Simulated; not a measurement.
A first try at a ranking of structure types by relaxed energy of MgZn3 on several prototypes, using the program through its Python package.

`prototypes_mgzn3.py`
```python
'''Relaxed energies of MgZn3 in several structure types.'''

import warnings

import dft as az
import numpy as np
import spglib


def cu3au(a_site, b_site, a):
    return (
        az.Lattice.cubic(a)
        .space_group(221)
        .atom(a_site, [0, 0, 0])
        .atom(b_site, [0, 0.5, 0.5])
    )


def fe3al(first, second, a):
    return (
        az.Lattice.fcc(a)
        .space_group(225)
        .atom(first, [0, 0, 0])
        .atom(second, [0.5, 0.5, 0.5])
        .atom(second, [0.25, 0.25, 0.25])
        .primitive()
    )


def reo3(first, second, a):
    return (
        az.Lattice.cubic(a)
        .space_group(221)
        .atom(first, [0, 0, 0])
        .atom(second, [0.5, 0, 0])
    )


def solve(name, crystal):
    calc = (
        crystal.calculation()
        .functional(az.Functional.LDA)
        .basis(19 * az.Ha)
        .kpoints(4, 4)
        .occupations('fermi_dirac', width=0.05)
        .stress()
        .band_table()
    )
    calc = calc.relax(force_tolerance=0.01, max_steps=30, cell=True)
    return calc.run(threads=1)

def relaxed_twice(name, crystal):
    # the second pass draws mesh and plane waves anew for the relaxed cell
    first = solve(name, crystal)
    again = az.Crystal(lattice=az.Lattice.of(first.lattice.cell_ang))
    for site in first.report['lattice']['sites']:
        again = again.atom(site['symbol'], site['position_frac'])
    return solve(name, again)


def pressure_gpa(outcome):
    return float(np.trace(outcome.report['stress_gpa']) / 3)


def space_group(outcome):
    sites = outcome.report['lattice']['sites']
    kinds = sorted({site['symbol'] for site in sites})
    cell = (outcome.lattice.cell_ang, [site['position_frac'] for site in sites], [kinds.index(site['symbol']) for site in sites])
    return spglib.get_spacegroup(cell, symprec=0.01)

# starting lattice constants are rough guesses; the relaxation finds the rest
warnings.simplefilter('ignore', az.DeckWarning)

phases = {}
phases['Cu3Au'] = cu3au('Mg', 'Zn', 3.97)
phases['Fe3Al'] = fe3al('Mg', 'Zn', 6.3)
phases['ReO3'] = reo3('Mg', 'Zn', 4.33)

done = {}
for name, crystal in phases.items():
    done[name] = relaxed_twice(name, crystal)
    print(f'{name}: {done[name].report["energy_sigma0_ev"]:.4f} eV, {len(done[name].lattice.sites)} atoms')

energy = {name: o.report['energy_sigma0_ev'] / len(o.lattice.sites) for name, o in done.items()}
lowest = min(energy.values())
rows = [(name, len(o.lattice.sites), 1000 * (energy[name] - lowest), pressure_gpa(o), space_group(o)) for name, o in done.items()]
rows.sort(key=lambda row: row[2])
print('     phase       atoms  dE (meV/atom)     P (GPa)  space group')
for row in rows:
    print(f'{str(row[0]):>10}  {row[1]:10d}  {row[2]:13.1f}  {row[3]:10.2f}  {str(row[4]):>11}')
print('order:', ' < '.join(row[0] for row in rows))
```

```console
$ python prototypes_mgzn3.py
Traceback (most recent call last):
  File "prototypes_mgzn3.py", line 81, in <module>
    done[name] = relaxed_twice(name, crystal)
                 ~~~~~~~~~~~~~^^^^^^^^^^^^^^^
  File "prototypes_mgzn3.py", line 54, in relaxed_twice
    first = solve(name, crystal)
  File "prototypes_mgzn3.py", line 44, in solve
    .kpoints(4, 4)
     ~~~~~~~^^^^^^
  ...
dft.errors.InputError: .kpoints: what is read by position is the divisions, one whole number for all three axes or three, or the one word "gamma", got (4, 4). The rest is named: spacing=, density=, length=, shift= (mesh steps: half a step is 0.5), center=, and points= for k-points listed one by one  [kpoints.mp_grid.grid]
```
(Library frames cut from the traceback.)

Why does it end like this?

The fault: the mesh has two divisions, not one or three. The correction:

```diff
--- before
+++ after
@@ -43,3 +43,3 @@
         .basis(19 * az.Ha)
-        .kpoints(4, 4)
+        .kpoints(spacing=0.15)
         .occupations('fermi_dirac', width=0.05)
```

With that change:

```console
$ python prototypes_mgzn3.py
Cu3Au: -11640.5018 eV, 4 atoms
Fe3Al: -11640.3493 eV, 4 atoms
ReO3: -11636.5055 eV, 4 atoms
     phase       atoms  dE (meV/atom)     P (GPa)  space group
     Cu3Au           4            0.0        0.00  Pm-3m (221)
     Fe3Al           4           38.1        0.00  Fm-3m (225)
      ReO3           4          999.1       -0.03  Pm-3m (221)
order: Cu3Au < Fe3Al < ReO3
```

Reading the output:
- Absolute energies stand on the zero of these potentials, so only differences at equal settings mean something.
- Pressure is positive in compression.
- The cells are built on prototypes, so most aren't the phase found in nature. Rows bear the name of their start, and a relaxation keeps or raises the symmetry. Differences under 10 to 15 meV an atom lie within the error of mesh and functional.
- Run time: 4.2 min on 1 thread of Arm Neoverse V2 (shared host), peak memory 0.6 GiB.
